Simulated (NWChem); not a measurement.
# SnSi2H8 (SMILES [SiH3][SiH2][SnH3]) at 3 levels

Aim: a comparison of 3 runs (HF/STO-3G, HF/3-21G, SVWN5/def2-TZVP) of SnSi2H8. 

The calculation is run with NWChem 7.3.0.

1 further run of the same task is left out (set aside as unsound or not needed).

### 1 Starting point

SnSi2H8 has 11 atoms, charge 0, and is taken as a singlet. As SMILES, `[SiH3][SiH2][SnH3]`. The coordinates come from a PBE0-D4/def2-TZVP relaxation.

Bond lengths: Si1–Si2 2.336 Å, Si2–Sn3 2.562 Å, Si1–H4 1.488 Å, Si1–H5 1.488 Å, Si1–H6 1.488 Å, Si2–H7 1.489 Å, Si2–H8 1.489 Å, Sn3–H9 1.708 Å, Sn3–H10 1.708 Å, Sn3–H11 1.708 Å. Some angles: Si1–Si2–Sn3 110.5°, Si1–Si2–H7 110.0°, Si1–Si2–H8 110.0°, Sn3–Si2–H7 109.1°, Sn3–Si2–H8 109.1°, Si2–Si1–H4 111.6°, Si2–Si1–H5 109.5°, Si2–Si1–H6 109.5°, Si2–Sn3–H9 110.3°, Si2–Sn3–H10 110.3°.

### 2 Energy and forces at HF/STO-3G (run 1)

Input file run.xyz:

```xyz
11
H8Si2Sn gradient
Si    -1.264900     1.477600    -0.557600
Si    -0.703500    -0.751300    -0.140900
Sn     1.729300    -0.931000     0.643700
H     -2.674600     1.611500    -1.013600
H     -0.367400     2.028300    -1.608500
H     -1.085600     2.276200     0.684700
H     -0.878400    -1.560200    -1.379300
H     -1.598100    -1.313700     0.908800
H      1.959300    -0.030400     2.076600
H      2.784800    -0.311300    -0.547600
H      2.164400    -2.552800     0.954200
```

Input file run.nw:

```
start run
title "H8Si2Sn gradient"
memory total 2200 mb
geometry units angstrom noautosym nocenter noautoz
  load format xyz run.xyz
end
basis spherical bse
  Si library STO-3G
  Sn library STO-3G
  H library STO-3G
end
scf
  nopen 0
  rhf
  thresh 1e-08
  maxiter 80
end
task scf gradient
```

Started as:

```sh
nwchem run.nw > run.out
```

Log:

```text
[...]
  functions       =    53
[...]
  wavefunction    = RHF
[...]
         Total SCF energy =  -6539.191490490390
      One-electron energy =  -9872.260339494105
      Two-electron energy =   2921.056929684533
 Nuclear repulsion energy =    412.011919319183
        Time for solution =      3.5s
[...]
                         RHF ENERGY GRADIENTS
    atom               coordinates                        gradient
                 x          y          z           x          y          z
   1 Si     -2.390314   2.792259  -1.053711    0.001116   0.002537   0.000080
   2 Si     -1.329422  -1.419751  -0.266262    0.010698  -0.001285   0.003508
   3 Sn      3.267903  -1.759335   1.216417   -0.015357   0.002174  -0.005055
   4 H      -5.054261   3.045293  -1.915426   -0.031451   0.001126  -0.009974
   5 H      -0.694285   3.832931  -3.039624    0.020927   0.010329  -0.023592
   6 H      -2.051487   4.301394   1.293895    0.004546   0.015991   0.028729
   7 H      -1.659935  -2.948350  -2.606499   -0.001020  -0.017456  -0.027758
   8 H      -3.019971  -2.482533   1.717383   -0.017622  -0.011763   0.025033
   9 H       3.702540  -0.057448   3.924205    0.004055   0.013929   0.022406
  10 H       5.262509  -0.588272  -1.034814    0.016877   0.009572  -0.018346
  11 H       4.090123  -4.824093   1.803177    0.007232  -0.025155   0.004969
[...]
```

It took 5.4 s on 1 thread of AMD EPYC 9R45 (Zen 5), shared host; peak memory 0.1 GiB.

### 3 Energy and forces at HF/3-21G (run 2)

Input file input.xyz:

```xyz
11

Si    -1.264900     1.477600    -0.557600
Si    -0.703500    -0.751300    -0.140900
Sn     1.729300    -0.931000     0.643700
H     -2.674600     1.611500    -1.013600
H     -0.367400     2.028300    -1.608500
H     -1.085600     2.276200     0.684700
H     -0.878400    -1.560200    -1.379300
H     -1.598100    -1.313700     0.908800
H      1.959300    -0.030400     2.076600
H      2.784800    -0.311300    -0.547600
H      2.164400    -2.552800     0.954200
```

Input file input.nw:

```
start input
memory stack 880 mb heap 220 mb global 1100 mb
charge 0

geometry units angstrom noautosym nocenter noautoz
 load format xyz input.xyz
end

basis spherical bse
 * library 3-21G
end

scf
 thresh 1e-08
 maxiter 80
 print medium
end

task scf gradient
```

Started as:

```sh
nwchem input.nw > input.out
```

Log:

```text
[...]
  functions       =    73
[...]
  wavefunction    = RHF
[...]
         Total SCF energy =  -6575.668813087872
      One-electron energy =  -9898.660195354727
      Two-electron energy =   2910.979462947672
 Nuclear repulsion energy =    412.011919319183
        Time for solution =      3.6s
[...]
                         RHF ENERGY GRADIENTS
    atom               coordinates                        gradient
                 x          y          z           x          y          z
   1 Si     -2.390314   2.792259  -1.053711    0.004840  -0.008344   0.002420
   2 Si     -1.329422  -1.419751  -0.266262    0.007504   0.007546   0.001552
   3 Sn      3.267903  -1.759335   1.216417   -0.004651   0.002280  -0.001699
   4 H      -5.054261   3.045293  -1.915426    0.000139  -0.000189   0.000063
   5 H      -0.694285   3.832931  -3.039624   -0.000571  -0.000099  -0.000021
   6 H      -2.051487   4.301394   1.293895   -0.000484  -0.000124  -0.000282
   7 H      -1.659935  -2.948350  -2.606499    0.000296  -0.000384   0.000476
   8 H      -3.019971  -2.482533   1.717383    0.000493  -0.000446  -0.000147
   9 H       3.702540  -0.057448   3.924205   -0.000532  -0.005394  -0.007751
  10 H       5.262509  -0.588272  -1.034814   -0.005151  -0.003816   0.006941
  11 H       4.090123  -4.824093   1.803177   -0.001885   0.008968  -0.001552
[...]
```

Wall time 5.4 s (1 thread of AMD EPYC 9R45 (Zen 5), shared host); peak memory 0.1 GiB.

### 4 Energy and gradient at SVWN5/def2-TZVP (core potential) (run 3)

Input file calc.nw:

```
echo
start calc
title "H8Si2Sn gradient"
memory total 2200 mb

geometry units angstrom noautosym nocenter noautoz
 Si      -1.264900       1.477600      -0.557600
 Si      -0.703500      -0.751300      -0.140900
 Sn       1.729300      -0.931000       0.643700
 H       -2.674600       1.611500      -1.013600
 H       -0.367400       2.028300      -1.608500
 H       -1.085600       2.276200       0.684700
 H       -0.878400      -1.560200      -1.379300
 H       -1.598100      -1.313700       0.908800
 H        1.959300      -0.030400       2.076600
 H        2.784800      -0.311300      -0.547600
 H        2.164400      -2.552800       0.954200
end

basis spherical bse
 Si library def2-TZVP
 Sn library def2-TZVP
 H library def2-TZVP
end

ecp bse
 Sn library def2-TZVP
end

dft
 xc slater vwn_5
 grid fine
 convergence energy 1e-08
 maxiter 100
 mulliken
end

task dft gradient
```

Started as:

```sh
nwchem calc.nw > calc.out
```

Log:

```text
[...]
          Wavefunction type:  closed shell.
          No. of atoms     :    11
          No. of electrons :    58
[...]
          Charge           :     0
          Spin multiplicity:     1
[...]
          AO basis - number of functions:   172
[...]
              XC Information
              --------------
                        Slater Exchange Functional  1.000 local
                      VWN V Correlation Functional  1.000 local
[...]
 d= 0,ls=0.0,diis     1   -795.3078273091 -1.03D+03  5.93D-03  1.27D+00     5.1
[...]
 d= 0,ls=0.0,diis    10   -795.3622794011 -5.94D-10  5.96D-08  1.68D-10    39.4
         Total DFT energy =     -795.362279401092
      One electron energy =    -1652.116776477408
           Coulomb energy =      681.725787728027
    Exchange-Corr. energy =      -59.948891502693
 Nuclear repulsion energy =      234.977600850982
[...]
  wavefunction    = closed shell
                         DFT ENERGY GRADIENTS
    atom               coordinates                        gradient
                 x          y          z           x          y          z
   1 Si     -2.390314   2.792259  -1.053711   -0.001840   0.006487  -0.001280
   2 Si     -1.329422  -1.419751  -0.266262   -0.005079  -0.006114  -0.000934
   3 Sn      3.267903  -1.759335   1.216417    0.004527  -0.000520   0.001488
   4 H      -5.054261   3.045293  -1.915426    0.002866  -0.000165   0.000915
   5 H      -0.694285   3.832931  -3.039624   -0.001797  -0.001013   0.002043
   6 H      -2.051487   4.301394   1.293895   -0.000384  -0.001496  -0.002452
   7 H      -1.659935  -2.948350  -2.606499    0.000229   0.001593   0.002371
   8 H      -3.019971  -2.482533   1.717383    0.001631   0.001118  -0.002085
   9 H       3.702540  -0.057448   3.924205    0.000002  -0.000114  -0.000166
  10 H       5.262509  -0.588272  -1.034814   -0.000096  -0.000075   0.000150
  11 H       4.090123  -4.824093   1.803177   -0.000060   0.000298  -0.000050
[...]
```

It took 53 s on 1 thread of AMD EPYC 9R45 (Zen 5), shared host; peak memory 0.15 GiB.

### 5 Overview of the runs

```
run                             level  iteration cap  module   energy (Eh)  dipole moment (D)  HOMO energy (eV)  LUMO energy (eV)  wall time
  1                         HF/STO-3G             80     scf  -6539.191490               0.25             -7.63              9.71      5.4 s
  2                          HF/3-21G             80     scf  -6575.668813               0.04            -10.09              2.85      5.4 s
  3  SVWN5/def2-TZVP (core potential)            100     dft   -795.362279               0.26             -6.87             -1.42       53 s
```

### 6 Outcome

```
                       quantity          value
            run 3: total energy  -795.36228 Eh
           run 3: dipole moment         0.26 D
             run 3: HOMO energy       -6.87 eV
             run 3: LUMO energy       -1.42 eV
           run 3: HOMO–LUMO gap        5.45 eV
run 3: largest force on an atom     0.412 eV/Å
```

What this shows: The dipole moment (its size) runs from 0.04 D (HF/3-21G) to 0.26 D (SVWN5/def2-TZVP). The two ends differ in method and basis and core potential. The HOMO–LUMO gap runs from 5.45 eV (SVWN5/def2-TZVP) to 17.34 eV (HF/STO-3G). Some runs of one species differ in core potentials or relativity; totals across that change don't compare. In run 1 the basis is minimal, so the values are rough. In runs 1, 2 relativity is left out where basis or elements ask for it. All runs together took 64 s, the longest 53 s.
